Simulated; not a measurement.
# KPd7: one candidate of a structure search, part 3 of 4

Where does this trial cell of KPd7 go when cell and atoms are let free?

DFT PBE, scalar-relativistic, plane waves, PAW. Earlier steps stand in the parts before.

## (4) Spin check on a coarse mesh

Contents of input.yaml:

```yaml
crystal:
  lattice:
    - [4.6959958047, 0.0, 0.0]
    - [-2.3479979024, 4.0668516629, 0.0]
    - [0.0, 0.0, 7.9981808731]
  atoms:
    - { symbol: K, position: [0.0, 0.0, 0.0] }
    - { symbol: Pd, position: [0.3333333333, 0.6666666667, 0.8237582987], spin: 1.0 }
    - { symbol: Pd, position: [0.6666666667, 0.3333333333, 0.8237582987], spin: 1.0 }
    - { symbol: Pd, position: [0.6666666667, 0.3333333333, 0.1762417013], spin: 1.0 }
    - { symbol: Pd, position: [0.3333333333, 0.6666666667, 0.1762417013], spin: 1.0 }
    - { symbol: Pd, position: [0.3333333333, 0.6666666667, 0.5], spin: 1.0 }
    - { symbol: Pd, position: [0.6666666667, 0.3333333333, 0.5], spin: 1.0 }
    - { symbol: Pd, position: [0.0, 0.0, 0.5], spin: 1.0 }
basis:
  ecutwfc: 420
kpoints:
  mp_grid: { grid: [6, 6, 2] }
hamiltonian:
  xc: pbe
scf:
  occupations: { method: gaussian, width: 0.1 }
  lower_state_search: "off"
output:
  forces: true
  stress: true
  eigenvalues: true
  populations: true
magnetization:
  spin_polarized: true
```

On the command line:

```
> dft run input.yaml --threads 1 --pin off --max-ram 2560MiB --backend cpu --events-out ev --progress --plain --runs-dir out
```

Log (excerpt; [...] marks lines left out):

```text
[...]
SCF converged after 20 iterations
Magnetization: 0.0000 μB (67.5000 up, 67.5000 down)
Absolute magnetization: 0.0000 μB (∫|ρ↑−ρ↓|, with the PAW one-centre terms)
Spin contamination: 0.0000 ħ² per cell (⟨S²⟩ above its minimum at these occupations)
[...]
Free energy (F): -50344.363620 eV
[...]
E sigma→0 (E₀):  -50344.329771 eV
Entropy (-TS):   -0.067697 eV (-8.462 meV/atom)
Fermi energy:    13.519351 eV
[...]
  P = ⅓ Tr σ = 0.0590 GPa (0.590 kbar)
--- Band table (eV; the first three rows and the last of 28) ---
[...]
--- Löwdin populations: 8 sites ---
  site symbol       q [e]    m [muB]
     0      K      9.5343     0.0000
     1     Pd     17.5191     0.0000
     2     Pd     17.5191     0.0000
     3     Pd     17.5191     0.0000
     4     Pd     17.5191     0.0000
     5     Pd     17.3756     0.0000
     6     Pd     17.3756     0.0000
     7     Pd     17.4367     0.0000
  spilling = 0.023713 (of n_electrons = 135.000000)
```

Run time: 23 s. Hardware: 1 thread of INTEL XEON PLATINUM 8581C at 2.10GHz (Emerald Rapids), shared host; peak memory 0.64 GiB.

By site:

| atom | Löwdin electrons |
| --- | --- |
| K1 | 9.53 |
| Pd2 | 17.52 |
| Pd3 | 17.52 |
| Pd4 | 17.52 |
| Pd5 | 17.52 |
| Pd6 | 17.38 |
| Pd7 | 17.38 |
| Pd8 | 17.44 |

The Löwdin counts miss 3.20 of the 135 electrons, which the atomic orbitals do not span, so they are no charges.

The same cell is solved with trial moments on Pd. The largest site moment that stays is 0.00 μB and the cell's total 0.00 μB. The workflow keeps spin only above 0.25 μB on a site, so the next run goes without spin.

## (5) Relaxation on the finer mesh

The end of the coarse run is made exact in the group found at a tolerance of 0.06 Å and reduced to its primitive cell.

Contents of input.yaml:

```yaml
crystal:
  lattice:
    - [4.6959958047, 0.0, 0.0]
    - [-2.3479979024, 4.0668516629, 0.0]
    - [0.0, 0.0, 7.9981808731]
  atoms:
    - { symbol: K, position: [0.0, 0.0, 0.0] }
    - { symbol: Pd, position: [0.3333333333, 0.6666666667, 0.8237582987] }
    - { symbol: Pd, position: [0.6666666667, 0.3333333333, 0.8237582987] }
    - { symbol: Pd, position: [0.6666666667, 0.3333333333, 0.1762417013] }
    - { symbol: Pd, position: [0.3333333333, 0.6666666667, 0.1762417013] }
    - { symbol: Pd, position: [0.3333333333, 0.6666666667, 0.5] }
    - { symbol: Pd, position: [0.6666666667, 0.3333333333, 0.5] }
    - { symbol: Pd, position: [0.0, 0.0, 0.5] }
basis:
  ecutwfc: 420
kpoints:
  mp_grid: { grid: [12, 12, 6] }
hamiltonian:
  xc: pbe
scf:
  occupations: { method: gaussian, width: 0.1 }
output:
  forces: true
  stress: true
  eigenvalues: true
  write_density: true
  write_potential: true
  elf: true
  volumetric_format: npy
relax:
  adjacent_minimum: "off"
  f_tol: 0.01
  max_steps: 80
  cell: { stress_tol: 0.05 }
```

On the command line:

```
> dft run input.yaml --threads 1 --pin off --max-ram 2560MiB --backend cpu --events-out ev --progress --plain --runs-dir out
```

Log:

```text
Warning: RAYON_NUM_THREADS=1 ignored (pool sized by the plan → 1); use --threads N
[... 9 set-up lines as earlier in the session ...]
Crystal: 8 atoms, lattice volume = 152.749 Å³
Basis set: ecut = 420 eV, 2973 PW (Γ), exchange–correlation on 64×64×108 points (8 copies of the dense FFT grid, shifted against one another)
Bands: 81, of which v1, the nominal top of the filled ones, is band 68 counted from 1 (67 counted from 0)
[... 1 set-up line as earlier in the session ...]
Space group: P6/mmm (ITA 191), of the structure as read, at distance tolerance 5.3e-5 Å
k-points: 76 of 864
[... 8 set-up lines as earlier in the session ...]
SCF iter   1: F=—  HF=-50344.499136 eV  |F-HF|=—  |Δ(HF+E_count)|=         —  Δρ=9.68e-3  dr2=1.52e-1  ethr=1.77e-3  ⟨swp⟩=5.3  Hψ=22321  notcnv=0  defer=52
preconditioner: auto → LDOS  [metal: Δε(μ)=0.012 eV  Ē_g=7.412 eV  σ=0.100 eV  W_gap=0.07  n_scr=36 (ndim 8)  ℏωp=26.4 eV  f_vac=0.019  D(μ)=7.95/eV (n_scr^D=66)  β→1.0]
SCF iter   2: F=—  HF=-50344.490324 eV  |F-HF|=—  |Δ(HF+E_count)|=   8.81e-3  Δρ=2.18e-3  dr2=5.29e-3  ethr=1.13e-4  ⟨swp⟩=1.0  Hψ=7144  notcnv=0  defer=117
SCF iter   3: F=—  HF=-50344.489946 eV  |F-HF|=—  |Δ(HF+E_count)|=   3.77e-4  Δρ=1.23e-3  dr2=4.90e-3  ethr=3.92e-6  ⟨swp⟩=2.0  Hψ=10431  notcnv=0  defer=117
SCF iter   4: F=—  HF=-50344.488981 eV  |F-HF|=—  |Δ(HF+E_count)|=   9.65e-4  Δρ=4.96e-4  dr2=2.94e-4  ethr=3.63e-6  ⟨swp⟩=2.0  Hψ=8200  notcnv=0  defer=117
SCF iter   5: F=—  HF=-50344.488924 eV  |F-HF|=—  |Δ(HF+E_count)|=   5.73e-5  Δρ=1.05e-4  dr2=3.40e-5  ethr=2.18e-7  ⟨swp⟩=2.2  Hψ=9115  notcnv=0  defer=117
SCF iter   6: F=—  HF=-50344.488934 eV  |F-HF|=—  |Δ(HF+E_count)|=   9.81e-6  Δρ=3.55e-5  dr2=3.66e-6  ethr=2.52e-8  ⟨swp⟩=1.4  Hψ=6474  notcnv=0  defer=116
SCF iter   7: F=—  HF=-50344.488934 eV  |F-HF|=—  |Δ(HF+E_count)|=   3.16e-7  Δρ=1.43e-5  dr2=4.85e-7  ethr=2.71e-9  ⟨swp⟩=2.2  Hψ=7592  notcnv=0  defer=116
SCF iter   8: F=-50344.488933 eV  HF=-50344.488934 eV  |F-HF|=1.64e-8  |Δ(HF+E_count)|=   3.57e-8  Δρ=3.56e-6  dr2=1.90e-8  ethr=7.41e-11  ⟨swp⟩=11.6  Hψ=37816  notcnv=0
SCF 1 converged in 8 iterations: F = -50344.488933 eV  dr2 = 1.90e-8
relax step   1: F+E_penalty+E_count = -50344.48893350 eV  Δ(F+E_penalty+E_count) = +0.000e0 eV  max|allowed force component| = 1.472e-2 eV/Å  Δτ_max = 0.0000 Å  P = -0.138 GPa  Ω = 152.749 Å³  (8 SCF iters, dr2 threshold 1.00e-7 eV, accepted)
Crystal: 8 atoms, lattice volume = 152.401 Å³
[... 2 set-up lines as earlier in the session ...]
iter 1 solved again at ethr=1.41e-6 eV; its pass at ethr=3.10e-3 eV (dr2=1.90e-3 eV) is discarded
SCF iter   1: F=—  HF=-50344.489306 eV  |F-HF|=—  |Δ(HF+E_count)|=         —  Δρ=5.61e-4  dr2=1.92e-3  ethr=1.41e-6  ⟨swp⟩=2.8  Hψ=22229  notcnv=0
preconditioner: auto → LDOS  [metal: Δε(μ)=0.013 eV  Ē_g=7.403 eV  σ=0.100 eV  W_gap=0.07  n_scr=36 (ndim 8)  ℏωp=26.4 eV  f_vac=0.018  D(μ)=8.67/eV (n_scr^D=98)  β→1.0]
SCF iter   2: F=—  HF=-50344.489248 eV  |F-HF|=—  |Δ(HF+E_count)|=   5.84e-5  Δρ=3.79e-4  dr2=3.22e-4  ethr=1.41e-6  ⟨swp⟩=2.0  Hψ=7875  notcnv=0
SCF iter   3: F=—  HF=-50344.489190 eV  |F-HF|=—  |Δ(HF+E_count)|=   5.84e-5  Δρ=8.11e-5  dr2=4.36e-5  ethr=2.39e-7  ⟨swp⟩=2.0  Hψ=9052  notcnv=0
SCF iter   4: F=—  HF=-50344.489194 eV  |F-HF|=—  |Δ(HF+E_count)|=   4.72e-6  Δρ=4.33e-5  dr2=7.24e-6  ethr=3.23e-8  ⟨swp⟩=1.1  Hψ=6591  notcnv=0
SCF iter   5: F=—  HF=-50344.489194 eV  |F-HF|=—  |Δ(HF+E_count)|=   3.89e-7  Δρ=1.13e-5  dr2=4.34e-7  ethr=5.36e-9  ⟨swp⟩=1.0  Hψ=6156  notcnv=0
SCF iter   6: F=-50344.489194 eV  HF=-50344.489194 eV  |F-HF|=5.31e-8  |Δ(HF+E_count)|=   3.24e-8  Δρ=5.08e-6  dr2=5.92e-8  ethr=1.39e-10  ⟨swp⟩=7.2  Hψ=33149  notcnv=0
SCF 2 converged in 6 iterations: F = -50344.489194 eV  dr2 = 5.92e-8
relax step   2: F+E_penalty+E_count = -50344.48919390 eV  Δ(F+E_penalty+E_count) = -2.604e-4 eV  max|allowed force component| = 3.784e-3 eV/Å  Δτ_max = 0.0009 Å  P = +0.073 GPa  Ω = 152.401 Å³  energy of the carried Pulay correction = +1.014e-4 eV  (6 SCF iters, dr2 threshold 1.88e-7 eV, accepted)
Crystal: 8 atoms, lattice volume = 152.520 Å³
iter 1 solved again at ethr=1.43e-7 eV; its pass at ethr=3.10e-3 eV (dr2=1.93e-4 eV) is discarded
SCF iter   1: F=—  HF=-50344.489186 eV  |F-HF|=—  |Δ(HF+E_count)|=         —  Δρ=1.77e-4  dr2=1.99e-4  ethr=1.43e-7  ⟨swp⟩=1.0  Hψ=17633  notcnv=0
preconditioner: auto → LDOS  [metal: Δε(μ)=0.002 eV  Ē_g=7.409 eV  σ=0.100 eV  W_gap=0.01  n_scr=36 (ndim 8)  ℏωp=26.4 eV  f_vac=0.018  D(μ)=8.60/eV (n_scr^D=98)  β→1.0]
SCF iter   2: F=—  HF=-50344.489192 eV  |F-HF|=—  |Δ(HF+E_count)|=   5.41e-6  Δρ=1.17e-4  dr2=3.12e-5  ethr=1.43e-7  ⟨swp⟩=2.0  Hψ=7581  notcnv=0
SCF iter   3: F=—  HF=-50344.489190 eV  |F-HF|=—  |Δ(HF+E_count)|=   1.73e-6  Δρ=5.23e-5  dr2=1.30e-5  ethr=2.31e-8  ⟨swp⟩=2.3  Hψ=8945  notcnv=0
SCF iter   4: F=—  HF=-50344.489189 eV  |F-HF|=—  |Δ(HF+E_count)|=   8.98e-7  Δρ=2.01e-5  dr2=1.94e-6  ethr=9.63e-9  ⟨swp⟩=2.0  Hψ=7328  notcnv=0
SCF iter   5: F=—  HF=-50344.489189 eV  |F-HF|=—  |Δ(HF+E_count)|=   2.04e-7  Δρ=3.28e-6  dr2=7.61e-8  ethr=1.43e-9  ⟨swp⟩=1.9  Hψ=7180  notcnv=0
SCF iter   6: F=-50344.489189 eV  HF=-50344.489189 eV  |F-HF|=4.86e-9  |Δ(HF+E_count)|=   3.27e-9  Δρ=1.54e-6  dr2=5.46e-9  ethr=1.37e-11  ⟨swp⟩=7.0  Hψ=31296  notcnv=0
SCF 3 converged in 6 iterations: F = -50344.489189 eV  dr2 = 5.46e-9
relax step   3: F+E_penalty+E_count = -50344.48918877 eV  Δ(F+E_penalty+E_count) = +5.137e-6 eV  max|allowed force component| = 2.028e-4 eV/Å  Δτ_max = 0.0002 Å  P = +0.001 GPa  Ω = 152.520 Å³  energy of the carried Pulay correction = +6.671e-5 eV  (6 SCF iters, dr2 threshold 1.85e-8 eV, accepted)
[... 1 set-up line as earlier in the session ...]
iter 1 solved again at ethr=1.24e-7 eV; its pass at ethr=3.10e-3 eV (dr2=1.67e-4 eV) is discarded
SCF iter   1: F=—  HF=-50344.489116 eV  |F-HF|=—  |Δ(HF+E_count)|=         —  Δρ=3.92e-6  dr2=1.04e-8  ethr=1.24e-7  ⟨swp⟩=3.0  Hψ=36384  notcnv=0
eigensolver tolerance schedule: the retry pair's looser diagonalisation over-reported the residual by 16063.80 of it (diagonalisation noise at 1.78 of the residual, at the tolerance the schedule requests for it); recorded, not acted on — ethr = c·dr2/N_el stays at c = 1.0e-1
preconditioner: auto → LDOS  [metal: Δε(μ)=0.006 eV  Ē_g=7.401 eV  σ=0.100 eV  W_gap=0.04  n_scr=36 (ndim 8)  ℏωp=26.4 eV  f_vac=0.018  D(μ)=8.61/eV (n_scr^D=98)  β→1.0]
SCF iter   2: F=—  HF=-50344.489134 eV  |F-HF|=—  |Δ(HF+E_count)|=   1.83e-5  Δρ=3.67e-6  dr2=1.71e-8  ethr=7.69e-12  ⟨swp⟩=3.0  Hψ=13376  notcnv=0
SCF iter   3: F=—  HF=-50344.489134 eV  |F-HF|=—  |Δ(HF+E_count)|=   4.16e-9  Δρ=9.38e-7  dr2=1.39e-9  ethr=7.69e-12  ⟨swp⟩=2.0  Hψ=10724  notcnv=0
SCF iter   4: F=—  HF=-50344.489134 eV  |F-HF|=—  |Δ(HF+E_count)|=  1.16e-10  Δρ=2.82e-7  dr2=2.69e-10  ethr=1.03e-12  ⟨swp⟩=2.0  Hψ=8151  notcnv=0
SCF iter   5: F=-50344.489134 eV  HF=-50344.489134 eV  |F-HF|=2.91e-11  |Δ(HF+E_count)|=  1.46e-11  Δρ=1.51e-7  dr2=2.86e-11  ethr=1.00e-12  ⟨swp⟩=5.5  Hψ=25746  notcnv=0
SCF 4 converged in 5 iterations: F = -50344.489134 eV  dr2 = 2.86e-11
relax step   4: F+E_penalty+E_count = -50344.48913406 eV  Δ(F+E_penalty+E_count) = +5.471e-5 eV  max|allowed force component| = 2.233e-4 eV/Å  Δτ_max = 0.0000 Å  P = +0.002 GPa  Ω = 152.520 Å³  stress off target by 4.08e-3 GPa  SCF on the basis re-selected at this cell (its energy is not comparable with the rows above)  (5 SCF iters)
basis re-selected at this cell: Δ(F+E_penalty+E_count) = +5.471e-5 eV, ΔP = +0.001 GPa vs the last step (what re-selecting the basis moved, of the pressure what is left beyond the Pulay correction that the steps carried, after the strain that the cell walked since its last selection, with what the two solves' SCF thresholds leave and, on support functions, any second-order correction that the steps lacked; it is no measure of the basis error at this ecutwfc). This SCF's stress stands 4.08e-3 GPa from its target on what of the cell is left free (relax.cell.stress_tol is 5.00e-2 GPa) and its largest allowed force component is 2.23e-4 eV/Å (relax.f_tol is 1.00e-2 eV/Å): within both
SCF converged after 5 iterations
Free energy (F): -50344.489134 eV
Harris-Foulkes:  -50344.489134 eV  (|F-HF|=2.91e-11)
Internal energy: -50344.446074 eV  (E = F + TS)
E sigma→0 (E₀):  -50344.467604 eV
Entropy (-TS):   -0.043060 eV (-5.383 meV/atom)
Fermi energy:    13.583046 eV
--- Per-component energies (eV) ---
  E_band       = -1689.292816
  E_kinetic    = 3856.796754
  E_local      = -16951.795333  (includes V_loc(G=0)·N_el)
  E_nonlocal   = 1539.426817
  E_hartree    = 6925.547595
  E_xc         = -1311.199582
  E_vxc        = -1639.431904  (∫ρ·V_xc dr)
  E_paw        = -27039.738384  (= ΣΔE_a)
  E_vpaw       = -2345.385589  (= ΣTr[D̂ρ^β])
  E_aug_tail   = 0.001402  (compensation charges beyond the density's cutoff)
  E_ewald      = -17363.485344
  E_smearing   = -0.043060  (= −TS)
  E_closure    = 0.000000  (closes the sum)
  Σ components = -50344.489134   (vs F -50344.489134, Δ=0.00e0)
--- Forces (eV/Å), atoms counted from 1 ---
  atom   1  K     -0.00000000    -0.00000000     0.00000000
  atom   2  Pd     0.00000000    -0.00000000     0.00022329
  atom   3  Pd    -0.00000000     0.00000000     0.00022329
  atom   4  Pd    -0.00000000    -0.00000000    -0.00022329
  atom   5  Pd     0.00000000     0.00000000    -0.00022329
  atom   6  Pd     0.00000000    -0.00000000     0.00000000
  atom   7  Pd    -0.00000000     0.00000000     0.00000000
  atom   8  Pd    -0.00000000     0.00000000     0.00000000
  max |Σ_I F_I| component: 1.85e-17 eV/Å
--- Stress (GPa, compression-positive) ---
        0.004081      -0.000000      -0.000000
        0.000000       0.004081       0.000000
       -0.000000       0.000000      -0.003657
  P = ⅓ Tr σ = 0.0015 GPa (0.015 kbar)
--- Band table (eV; the first three rows and the last of 76) ---
  k-point 0: bands = ["-70.2987", "-70.2640", "-69.9302", "-69.9240", "-69.8965", "-69.8905", "-69.8606", "-36.1307", "-36.1307", "-36.0242", "-36.0176", "-36.0176", "-35.9849", "-35.7534", "-35.7534", "-35.7454", "-35.7454", "-35.7326", "-35.7053", "-35.7053", "-35.6942", "-35.5879", "-35.5803", "-35.5803", "-35.5736", "-35.5736", "-35.5560", "-35.2720", "-15.5732", "0.7506", "0.7506", "0.7746", "8.1371", "9.3099", "10.1573", "10.2604", "10.3931", "10.3931", "10.5059", "10.5059", "10.6063", "10.9879", "10.9879", "11.0229", "11.0229", "11.0930", "11.0930", "11.3777", "11.3777", "11.6792", "11.6792", "11.7196", "11.7196", "11.8887", "11.8887", "11.9168", "11.9168", "12.2125", "12.2787", "12.3591", "12.3591", "12.6070", "12.6070", "12.8523", "12.8523", "12.8896", "13.0537", "13.3227", "13.4729", "13.4729", "18.0580", "18.0580", "20.2172", "20.3766", "20.8272", "21.1884", "21.3110", "21.3110", "21.4636", "21.5590", "21.5590"]
  k-point 1: bands = ["-70.2987", "-70.2640", "-69.9304", "-69.9239", "-69.8966", "-69.8903", "-69.8606", "-36.1307", "-36.1307", "-36.0277", "-36.0176", "-36.0176", "-35.9881", "-35.7536", "-35.7536", "-35.7452", "-35.7452", "-35.7209", "-35.7053", "-35.7053", "-35.6832", "-35.5961", "-35.5804", "-35.5804", "-35.5735", "-35.5735", "-35.5638", "-35.2720", "-15.5732", "0.7506", "0.7506", "0.7743", "8.1859", "9.3529", "10.1083", "10.2511", "10.2511", "10.3539", "10.6267", "10.6744", "10.6744", "10.9859", "10.9859", "11.0198", "11.0198", "11.1057", "11.1057", "11.3685", "11.3685", "11.4122", "11.6871", "11.6871", "11.7443", "11.7443", "11.8660", "11.8660", "11.9149", "11.9149", "12.4205", "12.4205", "12.4729", "12.5232", "12.5232", "12.8449", "12.8532", "12.8532", "13.1966", "13.4364", "13.4364", "13.8285", "18.1539", "18.1539", "19.2932", "20.7683", "20.8474", "21.1298", "21.1298", "21.3121", "21.3121", "21.3689", "21.8463"]
  k-point 2: bands = ["-70.2987", "-70.2640", "-69.9307", "-69.9236", "-69.8969", "-69.8900", "-69.8606", "-36.1307", "-36.1307", "-36.0342", "-36.0176", "-36.0176", "-35.9941", "-35.7539", "-35.7539", "-35.7449", "-35.7449", "-35.7053", "-35.7053", "-35.6914", "-35.6551", "-35.6190", "-35.5858", "-35.5807", "-35.5807", "-35.5732", "-35.5732", "-35.2720", "-15.5732", "0.7506", "0.7506", "0.7738", "8.2936", "9.4777", "10.0047", "10.1287", "10.1287", "10.6173", "10.6307", "10.7824", "10.8395", "10.8395", "10.9825", "10.9825", "11.0129", "11.0129", "11.1500", "11.1500", "11.3425", "11.3425", "11.6992", "11.6992", "11.8131", "11.8374", "11.8374", "11.8449", "11.8449", "11.9049", "11.9049", "12.3084", "12.3084", "12.5436", "12.5436", "12.8561", "12.8561", "12.8858", "13.3519", "13.3519", "13.9757", "14.2617", "18.3729", "18.3729", "18.4089", "20.7412", "20.7412", "20.9048", "20.9707", "20.9707", "20.9758", "21.2075", "21.9006"]
  k-point 75: bands = ["-70.2807", "-70.2807", "-69.9139", "-69.9139", "-69.9067", "-69.9067", "-69.8620", "-36.1490", "-36.0796", "-36.0796", "-36.0168", "-36.0168", "-35.9412", "-35.7725", "-35.7629", "-35.7292", "-35.7292", "-35.6679", "-35.6679", "-35.6592", "-35.6592", "-35.6436", "-35.6436", "-35.6289", "-35.6289", "-35.5623", "-35.5549", "-35.2730", "-15.5682", "0.6891", "0.6891", "0.8039", "9.4683", "9.4891", "9.4891", "9.6670", "10.2219", "10.2219", "10.3127", "10.4278", "10.4278", "10.6155", "10.8657", "10.8657", "10.9501", "10.9501", "11.1420", "11.1676", "11.1676", "11.4673", "11.9446", "11.9446", "11.9919", "12.0903", "12.0903", "12.4327", "12.9343", "12.9343", "13.0245", "13.1410", "13.2114", "13.2430", "13.2430", "13.3087", "13.3087", "13.3903", "13.3903", "13.5752", "13.6260", "13.9672", "14.3596", "14.3596", "15.5048", "18.3030", "18.3030", "18.4708", "18.4708", "19.1952", "20.4993", "22.0819", "22.0819"]
--- Relaxed structure (3 steps of the walk, 3 accepted, 1 SCFs on fresh bases) ---
  F+E_penalty+E_count = -50344.48913406 eV   max|allowed force component| = 2.233e-4 eV/Å   (the final SCF, on the basis selected at the relaxed cell)
  cell:  # Å, volume = 152.5198 Å³
    - [4.695273360047757, 2.8863174756549154e-11, -2.537856297519791e-34]
    - [-2.3476366800488746, 4.066226007499246, 1.8794414889984647e-34]
    - [-4.322455671128689e-34, 7.204092785214483e-35, 7.9886570312840215]
  atoms:
    - { symbol: K, position: [-1.575978691784234e-35, 2.096524059678281e-36, 8.472255986139053e-22] }
    - { symbol: Pd, position: [0.33333333333333337, 0.6666666666666667, 0.8236668780853004] }
    - { symbol: Pd, position: [0.6666666666666667, 0.3333333333333333, 0.8236668780853004] }
    - { symbol: Pd, position: [0.6666666666666667, 0.3333333333333333, 0.17633312191469983] }
    - { symbol: Pd, position: [0.33333333333333337, 0.6666666666666667, 0.17633312191469983] }
    - { symbol: Pd, position: [0.33333333333333337, 0.6666666666666667, 0.5000000000000001] }
    - { symbol: Pd, position: [0.6666666666666667, 0.3333333333333333, 0.5000000000000001] }
    - { symbol: Pd, position: [6.790333580841031e-36, 1.9855316093492552e-35, 0.5000000000000001] }
```

Run time: 1.9 min. Hardware: 1 thread of INTEL XEON PLATINUM 8581C at 2.10GHz (Emerald Rapids), shared host; peak memory 0.92 GiB.

Step by step:

| step | E - E(step 1) (eV/cell) | largest force component (eV/Å) | pressure (GPa) | volume (Å³) |
| --- | --- | --- | --- | --- |
| 1 | 0.0000 | 0.0147 | -0.14 | 152.75 |
| 2 | -0.0003 | 0.0038 | 0.07 | 152.40 |
| 3 | -0.0003 | 0.0002 | 0.00 | 152.52 |
| 4 | -0.0002 | 0.0002 | 0.00 | 152.52 |

Step 1 is the start. Step 4 repeats the geometry before it on a plane-wave basis chosen anew for that cell, so its energy need not be comparable with the rows above.

|  | before | after | change |
| --- | --- | --- | --- |
| a (Å) | 4.696 | 4.695 | 0.0 % |
| b (Å) | 4.696 | 4.695 | 0.0 % |
| c (Å) | 7.998 | 7.989 | -0.1 % |
| volume (Å³/atom) | 19.09 | 19.06 | -0.1 % |
| shortest distance (Å) | 2.589 | 2.586 | -0.1 % |
| space group (0.01 Å) | P6/mmm | P6/mmm | same |

Forces and stress were held to the start's 24 operations: a distortion of lower symmetry was not tested.

Density in a lattice plane of the grid's cell (edges 4.70 and 7.99 Å, at 0.000 of the third edge), which holds K and Pd.

Ten even steps from ' ' (0.03 e/Å³) to '@' (13.87 e/Å³):
```
::::                      ::
                            
                            
                            
                            
                            
                            
..                          
##++..                  ..++
@@%%--                  --%%
##++..                  ..++
..                          
                            
                            
                            
                            
                            
                            
::::                      ::
::::..                  ..::
```
Columns run along the first of these edges and rows up along the second, over one cell in 14 and 20 even steps from the bottom left corner. Atoms in the plane (fractional): K at (1.00, 0.00), Pd at (0.00, 0.50).

ELF in the same plane.

Values, 12 rows by 8 columns:
```
0.86 0.76 0.06 0.17 0.20 0.17 0.06 0.76
0.13 0.05 0.11 0.22 0.22 0.22 0.11 0.05
0.05 0.06 0.12 0.17 0.18 0.17 0.12 0.06
0.19 0.16 0.11 0.13 0.14 0.13 0.11 0.16
0.52 0.41 0.18 0.18 0.18 0.18 0.18 0.41
0.21 0.53 0.19 0.23 0.21 0.23 0.19 0.53
0.52 0.41 0.18 0.18 0.18 0.18 0.18 0.41
0.19 0.16 0.11 0.13 0.14 0.13 0.11 0.16
0.05 0.06 0.12 0.17 0.18 0.17 0.12 0.06
0.13 0.05 0.11 0.22 0.22 0.22 0.11 0.05
0.86 0.76 0.06 0.17 0.20 0.17 0.06 0.76
0.52 0.87 0.19 0.10 0.17 0.10 0.19 0.87
```
Columns run along the first of these edges and rows up along the second, over one cell in 8 and 12 even steps from the bottom left corner. Atoms in the plane (fractional): K at (1.00, 0.00), Pd at (0.00, 0.50).

Both are smooth fields of the valence electrons: close to the nuclei they are not physical.

(Part 3 of 4 ends here.)
